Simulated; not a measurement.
# AcCuO2 (NaFeO2 type): other levels of theory at one geometry

The task here is to estimate one member of a computed series from the others.

Program: an electronic-structure code. Level of theory: DFT at several levels, plane waves, PAW. These are calculated values, not measurements.

4 further runs of the same task are left out: 4 that didn't finish.

### Starting point

It takes space group R-3m (No. 166, trigonal). The conventional cell has a = 3.869 Å, b = 3.869 Å, c = 13.885 Å, α = 90.00°, β = 90.00°, γ = 120.00°. Around Cu (site symmetry -3m) lie 6 O at 2.49 Å. Ac (site symmetry -3m) has 6 O at 2.55 Å as nearest neighbours. O (site symmetry 3m) has 3 Cu at 2.49 Å and 3 Ac at 2.55 Å as nearest neighbours.

Structure file:

```xyz
4
Lattice="1.9345 1.1169 4.6284 -1.9345 1.1169 4.6284 0.0000 -2.2337 4.6284" Properties=species:S:1:pos:R:3 pbc="T T T"
Cu    0.0000    0.0000    6.9426
Ac    0.0000    0.0000    0.0000
O     0.0000    0.0000    3.4054
O     0.0000    0.0000   10.4798
```

An earlier run at PBE left this cell at 14.999 Å³/atom and -0.02 GPa (10×10×10 mesh), gap on the mesh 0.54 eV.

Levels to run: PBE+SOC; r²SCAN; PBEsol; LDA. Hardware: 2 threads of Intel Xeon Platinum 8559C (Emerald Rapids), shared host.

Set-up of the first run:

File input.yaml:

```yaml
crystal:
  lattice:
    - [1.9344531351, 1.1168570383, 4.6283856601]
    - [-1.9344531351, 1.1168570383, 4.6283856601]
    - [0.0, -2.2337140766, 4.6283856601]
  atoms:
    - { symbol: Cu, position: [0.5, 0.5, 0.5] }
    - { symbol: Ac, position: [0.0, 0.0, 0.0] }
    - { symbol: O, position: [0.2452542731, 0.2452542731, 0.2452542731] }
    - { symbol: O, position: [0.7547457269, 0.7547457269, 0.7547457269] }
basis:
  ecutwfc: 600
  ecutrho_ratio: 5
kpoints:
  mp_grid: { grid: [10, 10, 10] }
hamiltonian:
  xc: pbe
scf:
  occupations: { method: gaussian, width: 0.05 }
output:
  forces: true
  stress: true
  eigenvalues: true
  populations: true
  hubbard: { sites: [{ species: Ac, l: f }] }
  dos: { projected: true, de: 0.02 }
  write_density: true
  write_potential: true
  elf: true
  volumetric_format: npy
magnetization:
  noncollinear: true
  spin_orbit: true
```

The run is started by

```console
> dft run input.yaml --threads 2 --pin off --max-ram 3072MiB --backend cpu --events-out ev --progress --plain --runs-dir out
```

Among the steps run: PBE+SOC; r²SCAN; PBEsol; LDA.

One table of the session follows, with a row left open; its other results are not shown here.

| level | gap on the mesh (eV) | pressure (GPa) |
| --- | --- | --- |
| PBE | 0.54 | 0.0 |
| LDA | 0.49 | -9.2 |
| PBEsol | 0.46 | -5.5 |
| PBE+SOC | ? | ? |
| r²SCAN | 0.99 | -2.3 |

Q: Estimate the row for PBE+SOC from the others.

The run gave: gap on the mesh (eV): 0.52; pressure (GPa): -0.3. In the column «gap on the mesh (eV)» it lies between LDA (0.49) and PBE (0.54).

The pressure runs from -9.2 GPa (LDA) to 0.0 GPa (PBE); a negative pressure means that level wants a smaller cell, a positive one a larger cell. The gap is widest with r²SCAN (0.99 eV) and narrowest with PBEsol (0.46 eV). Total energies of different levels have different zeros and can't be compared.

Wall-clock times with 4 atoms in the input: LDA single point, 10 s; PBEsol single point, 12 s; r2SCAN single point, 21 s; PBE single point, 40 s; PBE single point with spin-orbit coupling, 80 s. They ran on 2 threads of Intel Xeon Platinum 8559C (Emerald Rapids). The times give a sense of scale, and aren't a controlled comparison. The machines were shared, so the times are rough. The program was a development build.
